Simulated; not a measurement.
# Zr2C: properties of a relaxed candidate, part 3 of 3

The task, for Zr2C: see whether it has a gap, which orbitals make up the states near it and how charge is shared, tighten the relaxation, compute its phonons and get its elastic tensor.

DFT PBE, scalar-relativistic, plane waves, PAW. Earlier steps stand in the parts before.

**4. Zone-centre modes**

input.yaml reads:

```yaml
crystal:
  lattice:
    - [1.6684895854, 0.9633029113, 5.3882189505]
    - [-1.6684895854, 0.9633029113, 5.3882189505]
    - [0.0, -1.9266058225, 5.3882189505]
  atoms:
    - { symbol: Zr, position: [0.2556085991, 0.2556085991, 0.2556085991] }
    - { symbol: Zr, position: [0.7443914009, 0.7443914009, 0.7443914009] }
    - { symbol: C, position: [0.0, 0.0, 0.0] }
basis:
  ecutwfc: 420
kpoints:
  mp_grid: { grid: [18, 18, 18] }
hamiltonian:
  xc: pbe
scf:
  occupations: { method: fermi_dirac, width: 0.15 }
output:
  eigenvalues: true
phonons:
  method: dfpt
  eigenvectors: true
```

Run with:

```
$ dft run input.yaml --threads 1 --pin off --max-ram 2048MiB --backend cpu --events-out ev --progress --plain --runs-dir out
```

Log:

```text
Warning: RAYON_NUM_THREADS=1 ignored (pool sized by the plan → 1); use --threads N
band count auto-derived: 19 (N_el = 28.0; filled up to band 14; 18 by the electrons, moments and atoms)
Engine: dft, x86_64-unknown-linux-gnu
Pseudopotentials: kind: paw
Pseudopotential: Zr, paw, valence charge 12, recommended cutoff 420 eV (normal), Zr.paw
Pseudopotential: C, paw, valence charge 4, recommended cutoff 420 eV (normal), C.paw
Functional definition: PBE
  parameter kappa = 0.804
  parameter beta = 0.06672455060314922
  exchange = pbe_x(kappa = kappa, mu = beta*pi^2/3)
  correlation = pbe_c(beta = beta)
Crystal: 3 atoms, lattice volume = 51.962 Å³
Basis set: ecut = 420 eV, 1033 PW (Γ), exchange–correlation on 80×80×80 points (8 copies of the dense FFT grid, shifted against one another)
Bands: 19, of which v1, the nominal top of the filled ones, is band 14 counted from 1 (13 counted from 0)
Symmetry: 12 space group operations
k-points: 1550 of 5832 (irreducible under 2 space group operations, time reversal used)
Non-local potential: Zr, projectors of the file, l = 0: 3, l = 1: 2, l = 2: 2, l = 3: 2
Non-local potential: C, projectors of the file, l = 0: 2, l = 1: 2, l = 2: 1
PAW form: soft (Blöchl's): semilocal exchange-correlation on the pseudo side does not see the compensation charge
PAW one-centre angular grid: Zr, 590 points (default); XC on 64 Gauss nodes
PAW one-centre angular grid: C, 110 points (default); XC on 64 Gauss nodes
Initial density: superposition of atomic densities (neutral atoms: chi_scale 0, normalization atom), corrected by the library's trained network
Initial wavefunctions: pseudopotential atomic-orbital guess
Functional: x = pbe(κ = 0.804, μ = 0.2195149727645171), c = pbe(β = 0.06672455060314922)
SCF iter   1: F=—  HF=-8620.601126 eV  |F-HF|=—  |Δ(HF+E_count)|=         —  Δρ=5.78e-3  dr2=2.39e-2  ethr=1.77e-3  ⟨swp⟩=4.7  Hψ=116402  notcnv=0
preconditioner: auto → Kerker (q_TF=auto, 2.461 Å⁻¹)  [metal: Δε(μ)=0.006 eV  Ē_g=6.138 eV  σ=0.150 eV  W_gap=0.01  n_scr=16 (ndim 8)  ℏωp=17.8 eV  f_vac=0.000  D(μ)=1.64/eV (n_scr^D=16)]
SCF iter   2: F=—  HF=-8620.596830 eV  |F-HF|=—  |Δ(HF+E_count)|=   4.30e-3  Δρ=3.44e-3  dr2=1.05e-2  ethr=8.52e-5  ⟨swp⟩=1.0  Hψ=41863  notcnv=0
SCF iter   3: F=—  HF=-8620.594447 eV  |F-HF|=—  |Δ(HF+E_count)|=   2.38e-3  Δρ=6.90e-4  dr2=4.48e-4  ethr=3.75e-5  ⟨swp⟩=2.4  Hψ=38761  notcnv=0
SCF iter   4: F=—  HF=-8620.594374 eV  |F-HF|=—  |Δ(HF+E_count)|=   7.33e-5  Δρ=2.56e-4  dr2=2.95e-5  ethr=1.60e-6  ⟨swp⟩=2.0  Hψ=37813  notcnv=0
SCF iter   5: F=—  HF=-8620.594370 eV  |F-HF|=—  |Δ(HF+E_count)|=   4.53e-6  Δρ=5.61e-5  dr2=2.36e-6  ethr=1.06e-7  ⟨swp⟩=2.3  Hψ=42931  notcnv=0
SCF iter   6: F=—  HF=-8620.594369 eV  |F-HF|=—  |Δ(HF+E_count)|=   1.41e-7  Δρ=1.74e-5  dr2=1.37e-7  ethr=8.44e-9  ⟨swp⟩=2.8  Hψ=43840  notcnv=0
SCF iter   7: F=—  HF=-8620.594369 eV  |F-HF|=—  |Δ(HF+E_count)|=   1.04e-8  Δρ=2.40e-6  dr2=4.96e-9  ethr=4.91e-10  ⟨swp⟩=2.9  Hψ=55879  notcnv=0
SCF iter   8: F=—  HF=-8620.594369 eV  |F-HF|=—  |Δ(HF+E_count)|=  2.82e-10  Δρ=5.49e-7  dr2=2.44e-10  ethr=1.77e-11  ⟨swp⟩=2.1  Hψ=36491  notcnv=0
SCF iter   9: F=—  HF=-8620.594369 eV  |F-HF|=—  |Δ(HF+E_count)|=  4.37e-11  Δρ=1.44e-7  dr2=1.69e-11  ethr=1.00e-12  ⟨swp⟩=2.0  Hψ=33263  notcnv=0
SCF iter  10: F=-8620.594369 eV  HF=-8620.594369 eV  |F-HF|=7.28e-12  |Δ(HF+E_count)|=  3.64e-12  Δρ=2.83e-8  dr2=3.00e-13  ethr=1.00e-12  ⟨swp⟩=5.0  Hψ=111976  notcnv=0
SCF 1 converged in 10 iterations: F = -8620.594369 eV  dr2 = 3.00e-13
DFPT response loops at Γ: preconditioner auto → Kerker (q_TF=auto, 2.461 Å⁻¹) (partly filled bands, converged f_vac=0.000); β = 1.00, the filter's whole step (`scf.mixing.beta` (0.50) is not read by the response loops under this deck's `scf.mixing.preconditioner`; to damp them name `kerker` or `kerker_dos`, under which they read `scf.mixing.beta`, and type it under 1.00, their step now; both keys bind the ground state too); Broyden in place of MSR1
the run's response loops start from zero, take more passes and end by a threshold: the memory limit or budget leaves too little room for the subspace of the ground state's own states beside the solves, or none could be made (phonons.method)
```

Wall time 9.7 min (1 thread of Intel Xeon 6975P-C (Granite Rapids), shared host).

The run hit its time limit, so its numbers aren't used.

**5. Elastic constants, atoms relaxed**

input.yaml: that of step 4 with these lines changed.

```diff
@@ -18,5 +18,8 @@
 output:
+  forces: true
+  stress: true
   eigenvalues: true
-phonons:
-  method: dfpt
-  eigenvectors: true
+elastic:
+  mode: relaxed_ion
+  amplitude: 0.005
+  stencil: two_point
```

Run with:

```
$ dft run input.yaml --threads 1 --pin off --max-ram 2048MiB --backend cpu --events-out ev --progress --plain --runs-dir out
```

Log:

```text
Warning: RAYON_NUM_THREADS=1 ignored (pool sized by the plan → 1); use --threads N
band count auto-derived: 20 (N_el = 28.0; filled up to band 14; 18 by the electrons, moments and atoms)
[... 9 set-up lines as earlier in the session ...]
Crystal: 3 atoms, lattice volume = 51.962 Å³
Basis set: ecut = 420 eV, 1033 PW (Γ), exchange–correlation on 80×80×80 points (8 copies of the dense FFT grid, shifted against one another)
Bands: 20, of which v1, the nominal top of the filled ones, is band 14 counted from 1 (13 counted from 0)
[... 2 set-up lines as earlier in the session ...]
k-points: 580 of 5832
[... 8 set-up lines as earlier in the session ...]
SCF iter   1: F=—  HF=-8620.601121 eV  |F-HF|=—  |Δ(HF+E_count)|=         —  Δρ=5.78e-3  dr2=2.39e-2  ethr=1.77e-3  ⟨swp⟩=5.0  Hψ=45465  notcnv=0
preconditioner: auto → Kerker (q_TF=auto, 2.461 Å⁻¹)  [metal: Δε(μ)=0.006 eV  Ē_g=6.521 eV  σ=0.150 eV  W_gap=0.01  n_scr=16 (ndim 8)  ℏωp=17.8 eV  f_vac=0.000  D(μ)=1.64/eV (n_scr^D=16)]
SCF iter   2: F=—  HF=-8620.596828 eV  |F-HF|=—  |Δ(HF+E_count)|=   4.29e-3  Δρ=3.44e-3  dr2=1.05e-2  ethr=8.52e-5  ⟨swp⟩=1.0  Hψ=16243  notcnv=0
SCF iter   3: F=—  HF=-8620.594447 eV  |F-HF|=—  |Δ(HF+E_count)|=   2.38e-3  Δρ=6.80e-4  dr2=4.32e-4  ethr=3.75e-5  ⟨swp⟩=2.2  Hψ=14254  notcnv=0
SCF iter   4: F=—  HF=-8620.594376 eV  |F-HF|=—  |Δ(HF+E_count)|=   7.06e-5  Δρ=2.58e-4  dr2=3.00e-5  ethr=1.54e-6  ⟨swp⟩=2.0  Hψ=14670  notcnv=0
SCF iter   5: F=—  HF=-8620.594369 eV  |F-HF|=—  |Δ(HF+E_count)|=   7.46e-6  Δρ=5.75e-5  dr2=2.61e-6  ethr=1.07e-7  ⟨swp⟩=2.1  Hψ=15012  notcnv=0
SCF iter   6: F=—  HF=-8620.594369 eV  |F-HF|=—  |Δ(HF+E_count)|=   3.97e-7  Δρ=1.81e-5  dr2=1.56e-7  ethr=9.33e-9  ⟨swp⟩=2.8  Hψ=16186  notcnv=0
SCF iter   7: F=—  HF=-8620.594369 eV  |F-HF|=—  |Δ(HF+E_count)|=   8.60e-9  Δρ=2.53e-6  dr2=5.57e-9  ethr=5.56e-10  ⟨swp⟩=2.7  Hψ=19952  notcnv=0
SCF iter   8: F=—  HF=-8620.594369 eV  |F-HF|=—  |Δ(HF+E_count)|=  4.62e-10  Δρ=5.97e-7  dr2=2.77e-10  ethr=1.99e-11  ⟨swp⟩=2.1  Hψ=14564  notcnv=0
SCF iter   9: F=—  HF=-8620.594369 eV  |F-HF|=—  |Δ(HF+E_count)|=  4.00e-11  Δρ=1.48e-7  dr2=1.57e-11  ethr=9.90e-13 (applied; sched 1.00e-12)  ⟨swp⟩=2.1  Hψ=14511  notcnv=0
SCF iter  10: F=—  HF=-8620.594369 eV  |F-HF|=—  |Δ(HF+E_count)|=    0.00e0  Δρ=2.71e-8  dr2=2.64e-13  ethr=5.60e-14 (applied; sched 1.00e-12)  ⟨swp⟩=2.2  Hψ=17181  notcnv=0
SCF iter  11: F=-8620.594369 eV  HF=-8620.594369 eV  |F-HF|=1.82e-12  |Δ(HF+E_count)|=  3.64e-12  Δρ=5.80e-9  dr2=1.20e-14  ethr=1.00e-12  ⟨swp⟩=4.0  Hψ=36983  notcnv=0
the search or the solves at the SCF's close seem to have found levels that the self-consistency loop had missed (the run counts 1). By its estimate they hold under 1e-12 electrons; where the run keeps them, the occupations were computed again with them
SCF 1 converged in 11 iterations: F = -8620.594369 eV  dr2 = 1.20e-14
relax step   1: F+E_penalty+E_count = -8620.59436940 eV  Δ(F+E_penalty+E_count) = +0.000e0 eV  max|allowed force component| = 6.587e-5 eV/Å  Δτ_max = 0.0000 Å  (11 SCF iters, accepted)
[... 2 set-up lines as earlier in the session ...]
iter 1 solved again at ethr=2.20e-7 eV; its pass at ethr=3.10e-3 eV (dr2=6.16e-5 eV) is discarded
SCF iter   1: F=—  HF=-8620.594372 eV  |F-HF|=—  |Δ(HF+E_count)|=         —  Δρ=3.52e-5  dr2=2.25e-6  ethr=2.20e-7  ⟨swp⟩=3.0  Hψ=73978  notcnv=0
preconditioner: auto → Kerker (q_TF=auto, 2.461 Å⁻¹)  [metal: Δε(μ)=0.011 eV  Ē_g=6.503 eV  σ=0.150 eV  W_gap=0.02  n_scr=16 (ndim 8)  ℏωp=17.8 eV  f_vac=0.000  D(μ)=1.68/eV (n_scr^D=16)]
SCF iter   2: F=—  HF=-8620.594370 eV  |F-HF|=—  |Δ(HF+E_count)|=   2.71e-6  Δρ=1.67e-5  dr2=6.50e-7  ethr=8.05e-9  ⟨swp⟩=1.6  Hψ=13776  notcnv=0
SCF iter   3: F=—  HF=-8620.594369 eV  |F-HF|=—  |Δ(HF+E_count)|=   1.54e-7  Δρ=4.75e-6  dr2=6.16e-8  ethr=2.32e-9  ⟨swp⟩=2.9  Hψ=17971  notcnv=0
SCF iter   4: F=—  HF=-8620.594369 eV  |F-HF|=—  |Δ(HF+E_count)|=   1.35e-8  Δρ=1.74e-6  dr2=2.77e-9  ethr=2.20e-10  ⟨swp⟩=2.0  Hψ=14249  notcnv=0
SCF iter   5: F=—  HF=-8620.594369 eV  |F-HF|=—  |Δ(HF+E_count)|=  8.19e-10  Δρ=3.71e-7  dr2=8.44e-11  ethr=9.88e-12  ⟨swp⟩=2.0  Hψ=14480  notcnv=0
SCF iter   6: F=—  HF=-8620.594369 eV  |F-HF|=—  |Δ(HF+E_count)|=  1.46e-11  Δρ=8.07e-8  dr2=4.37e-12  ethr=3.01e-13 (applied; sched 1.00e-12)  ⟨swp⟩=2.3  Hψ=13725  notcnv=0
SCF iter   7: F=—  HF=-8620.594369 eV  |F-HF|=—  |Δ(HF+E_count)|=  3.64e-12  Δρ=2.03e-8  dr2=2.60e-13  ethr=1.56e-14 (applied; sched 1.00e-12)  ⟨swp⟩=2.4  Hψ=16023  notcnv=0
SCF iter   8: F=-8620.594369 eV  HF=-8620.594369 eV  |F-HF|=3.64e-12  |Δ(HF+E_count)|=    0.00e0  Δρ=3.51e-9  dr2=4.95e-15  ethr=1.00e-12  ⟨swp⟩=4.0  Hψ=37718  notcnv=0
SCF 2 converged in 8 iterations: F = -8620.594369 eV  dr2 = 4.95e-15
relax step   2: F+E_penalty+E_count = -8620.59436940 eV  Δ(F+E_penalty+E_count) = +5.475e-10 eV  max|allowed force component| = 1.227e-4 eV/Å  Δτ_max = 0.0000 Å  (8 SCF iters, rejected (line search))
[... 1 set-up line as earlier in the session ...]
iter 1 solved again at ethr=7.67e-12 eV; its pass at ethr=3.10e-3 eV (dr2=2.15e-9 eV) is discarded
SCF iter   1: F=—  HF=-8620.594372 eV  |F-HF|=—  |Δ(HF+E_count)|=         —  Δρ=1.18e-6  dr2=2.19e-9  ethr=7.67e-12  ⟨swp⟩=2.1  Hψ=61791  notcnv=0
preconditioner: auto → Kerker (q_TF=auto, 2.461 Å⁻¹)  [metal: Δε(μ)=0.011 eV  Ē_g=6.504 eV  σ=0.150 eV  W_gap=0.02  n_scr=16 (ndim 8)  ℏωp=17.8 eV  f_vac=0.000  D(μ)=1.68/eV (n_scr^D=16)]
SCF iter   2: F=—  HF=-8620.594369 eV  |F-HF|=—  |Δ(HF+E_count)|=   2.45e-6  Δρ=4.59e-7  dr2=5.10e-10  ethr=7.67e-12  ⟨swp⟩=2.1  Hψ=18211  notcnv=0
SCF iter   3: F=—  HF=-8620.594369 eV  |F-HF|=—  |Δ(HF+E_count)|=  9.64e-11  Δρ=1.83e-7  dr2=8.41e-11  ethr=1.82e-12  ⟨swp⟩=2.0  Hψ=12862  notcnv=0
SCF iter   4: F=—  HF=-8620.594369 eV  |F-HF|=—  |Δ(HF+E_count)|=  1.82e-11  Δρ=4.47e-8  dr2=1.88e-12  ethr=3.00e-13 (applied; sched 1.00e-12)  ⟨swp⟩=2.1  Hψ=14575  notcnv=0
SCF iter   5: F=—  HF=-8620.594369 eV  |F-HF|=—  |Δ(HF+E_count)|=  5.46e-12  Δρ=1.68e-8  dr2=1.48e-13  ethr=6.73e-15 (applied; sched 1.00e-12)  ⟨swp⟩=2.0  Hψ=15104  notcnv=0
SCF iter   6: F=-8620.594369 eV  HF=-8620.594369 eV  |F-HF|=1.82e-12  |Δ(HF+E_count)|=  1.82e-12  Δρ=3.24e-9  dr2=7.90e-15  ethr=1.00e-12  ⟨swp⟩=4.0  Hψ=32114  notcnv=0
SCF 3 converged in 6 iterations: F = -8620.594369 eV  dr2 = 7.90e-15
relax step   3: F+E_penalty+E_count = -8620.59436940 eV  Δ(F+E_penalty+E_count) = -2.256e-10 eV  max|allowed force component| = 3.946e-9 eV/Å  Δτ_max = 0.0000 Å  (6 SCF iters, accepted)
[... 29 lines left out ...]
relax step   1: F+E_penalty+E_count = -8620.59316220 eV  Δ(F+E_penalty+E_count) = +0.000e0 eV  max|allowed force component| = 4.246e-2 eV/Å  Δτ_max = 0.0000 Å  (10 SCF iters, accepted)
[... 12 lines left out ...]
relax step   2: F+E_penalty+E_count = -8620.59326887 eV  Δ(F+E_penalty+E_count) = -1.067e-4 eV  max|allowed force component| = 7.174e-3 eV/Å  Δτ_max = 0.0023 Å  (9 SCF iters, accepted)
[... 9 lines left out ...]
relax step   3: F+E_penalty+E_count = -8620.59327263 eV  Δ(F+E_penalty+E_count) = -3.759e-6 eV  max|allowed force component| = 3.215e-3 eV/Å  Δτ_max = 0.0004 Å  (7 SCF iters, accepted)
[... 9 lines left out ...]
relax step   4: F+E_penalty+E_count = -8620.59327364 eV  Δ(F+E_penalty+E_count) = -1.005e-6 eV  max|allowed force component| = 5.806e-5 eV/Å  Δτ_max = 0.0003 Å  (7 SCF iters, accepted)
[... 7 lines left out ...]
relax step   5: F+E_penalty+E_count = -8620.59327363 eV  Δ(F+E_penalty+E_count) = +7.876e-10 eV  max|allowed force component| = 1.368e-4 eV/Å  Δτ_max = 0.0000 Å  (6 SCF iters, rejected (line search))
SCF iter   1: F=—  HF=-8620.593276 eV  |F-HF|=—  |Δ(HF+E_count)|=         —  Δρ=1.25e-6  dr2=2.52e-9  ethr=9.60e-11  ⟨swp⟩=6.4  Hψ=158850  notcnv=0
SCF iter   2: F=—  HF=-8620.593274 eV  |F-HF|=—  |Δ(HF+E_count)|=   2.59e-6  Δρ=5.49e-7  dr2=6.70e-10  ethr=9.02e-12  ⟨swp⟩=2.1  Hψ=60356  notcnv=0
SCF iter   3: F=—  HF=-8620.593274 eV  |F-HF|=—  |Δ(HF+E_count)|=  1.29e-10  Δρ=1.95e-7  dr2=9.63e-11  ethr=2.39e-12  ⟨swp⟩=2.0  Hψ=34151  notcnv=0
SCF iter   4: F=—  HF=-8620.593274 eV  |F-HF|=—  |Δ(HF+E_count)|=  2.91e-11  Δρ=5.35e-8  dr2=3.50e-12  ethr=3.44e-13 (applied; sched 1.00e-12)  ⟨swp⟩=2.2  Hψ=38637  notcnv=0
SCF iter   5: F=—  HF=-8620.593274 eV  |F-HF|=—  |Δ(HF+E_count)|=  1.82e-12  Δρ=2.17e-8  dr2=2.65e-13  ethr=1.25e-14 (applied; sched 1.00e-12)  ⟨swp⟩=2.0  Hψ=40557  notcnv=0
SCF iter   6: F=-8620.593274 eV  HF=-8620.593274 eV  |F-HF|=1.82e-12  |Δ(HF+E_count)|=  1.82e-12  Δρ=3.59e-9  dr2=9.17e-15  ethr=1.00e-12  ⟨swp⟩=4.0  Hψ=87601  notcnv=0
SCF 10 converged in 6 iterations: F = -8620.593274 eV  dr2 = 9.17e-15
relax step   6: F+E_penalty+E_count = -8620.59327364 eV  Δ(F+E_penalty+E_count) = -1.746e-10 eV  max|allowed force component| = 1.131e-7 eV/Å  Δτ_max = 0.0000 Å  (6 SCF iters, accepted)
iter 1 solved again at ethr=1.00e-12 eV; its pass at ethr=3.10e-3 eV (dr2=2.81e-12 eV) is discarded
SCF iter   1: F=—  HF=-8620.593276 eV  |F-HF|=—  |Δ(HF+E_count)|=         —  Δρ=1.81e-7  dr2=2.85e-12  ethr=1.00e-12  ⟨swp⟩=1.1  Hψ=149560  notcnv=0
SCF iter   2: F=—  HF=-8620.593274 eV  |F-HF|=—  |Δ(HF+E_count)|=   2.58e-6  Δρ=8.41e-8  dr2=5.55e-13  ethr=1.02e-14 (applied; sched 1.00e-12)  ⟨swp⟩=3.0  Hψ=77370  notcnv=0
SCF iter   3: F=—  HF=-8620.593274 eV  |F-HF|=—  |Δ(HF+E_count)|=  3.64e-12  Δρ=5.74e-8  dr2=2.62e-13  ethr=1.98e-15 (applied; sched 1.00e-12)  ⟨swp⟩=1.0  Hψ=31000  notcnv=0
SCF iter   4: F=-8620.593274 eV  HF=-8620.593274 eV  |F-HF|=5.46e-12  |Δ(HF+E_count)|=  5.46e-12  Δρ=2.71e-8  dr2=6.27e-14  ethr=1.00e-12  ⟨swp⟩=2.2  Hψ=94408  notcnv=0
SCF 11 converged in 4 iterations: F = -8620.593274 eV  dr2 = 6.27e-14
Crystal: 3 atoms, lattice volume = 52.221 Å³
iter 1 solved again at ethr=5.95e-5 eV; its pass at ethr=3.10e-3 eV (dr2=1.66e-2 eV) is discarded
SCF iter   1: F=—  HF=-8620.600887 eV  |F-HF|=—  |Δ(HF+E_count)|=         —  Δρ=6.46e-3  dr2=1.75e-2  ethr=5.95e-5  ⟨swp⟩=1.0  Hψ=163828  notcnv=0
preconditioner: auto → Kerker (q_TF=auto, 2.459 Å⁻¹)  [metal: Δε(μ)=0.001 eV  Ē_g=6.450 eV  σ=0.150 eV  W_gap=0.00  n_scr=16 (ndim 8)  ℏωp=17.8 eV  f_vac=0.000  D(μ)=1.72/eV (n_scr^D=16)]
Step cancelled. What follows is not a result of the run: it is the report of the last solve that finished, which converged after 4 SCF iterations.
Free energy (F): -8620.593274 eV
Harris-Foulkes:  -8620.593274 eV  (|F-HF|=5.46e-12)
Internal energy: -8620.463218 eV  (E = F + TS)
E sigma→0 (E₀):  -8620.528246 eV
Entropy (-TS):   -0.130055 eV (-43.352 meV/atom)
Fermi energy:    13.672996 eV
--- Per-component energies (eV) ---
  E_band       = -171.862910
  E_kinetic    = 755.516107
  E_local      = -1406.258538  (includes V_loc(G=0)·N_el)
  E_nonlocal   = 184.515745
  E_hartree    = 451.822040
  E_xc         = -372.827536
  E_vxc        = -443.342274  (∫ρ·V_xc dr)
  E_paw        = -6006.117768  (= ΣΔE_a)
  E_vpaw       = -165.938086  (= ΣTr[D̂ρ^β])
  E_aug_tail   = 0.000057  (compensation charges beyond the density's cutoff)
  E_ewald      = -2227.113325
  E_smearing   = -0.130055  (= −TS)
  E_closure    = 0.000000  (closes the sum)
  Σ components = -8620.593274   (vs F -8620.593274, Δ=0.00e0)
--- Forces (eV/Å), atoms counted from 1 ---
  atom   1  Zr     0.00000000    -0.00000006    -0.00000028
  atom   2  Zr     0.00000000     0.00000006     0.00000028
  atom   3  C      0.00000000     0.00000000     0.00000000
  max |Σ_I F_I| component: 6.62e-24 eV/Å
--- Stress (GPa, compression-positive) ---
        1.357153       0.000000       0.000000
        0.000000       0.349397      -0.091677
        0.000000      -0.091677       0.292215
  P = ⅓ Tr σ = 0.6663 GPa (6.663 kbar)
End of that report.
Error: SIGTERM received: cancelled by the caller after 1 completed SCF iterations
```

It took 5.7 min on 1 thread of Intel Xeon 6975P-C (Granite Rapids), shared host.

It was stopped at the time limit.

**6. Results**

What follows sums up all 3 parts.

| quantity | value |
| --- | --- |
| gap | none (metal) |
| states at the Fermi level | 1.64 per eV per cell |
| Bader charges | Zr +1.08, C -2.16 e |

What this shows: Bands cross the Fermi level: a metal at this level of theory. Of the projected weight within 0.25 eV of the Fermi level, the largest part is Zr 4d (89 %). Bader charges reach 2.2 e, so charge transfer in this metal is strong.
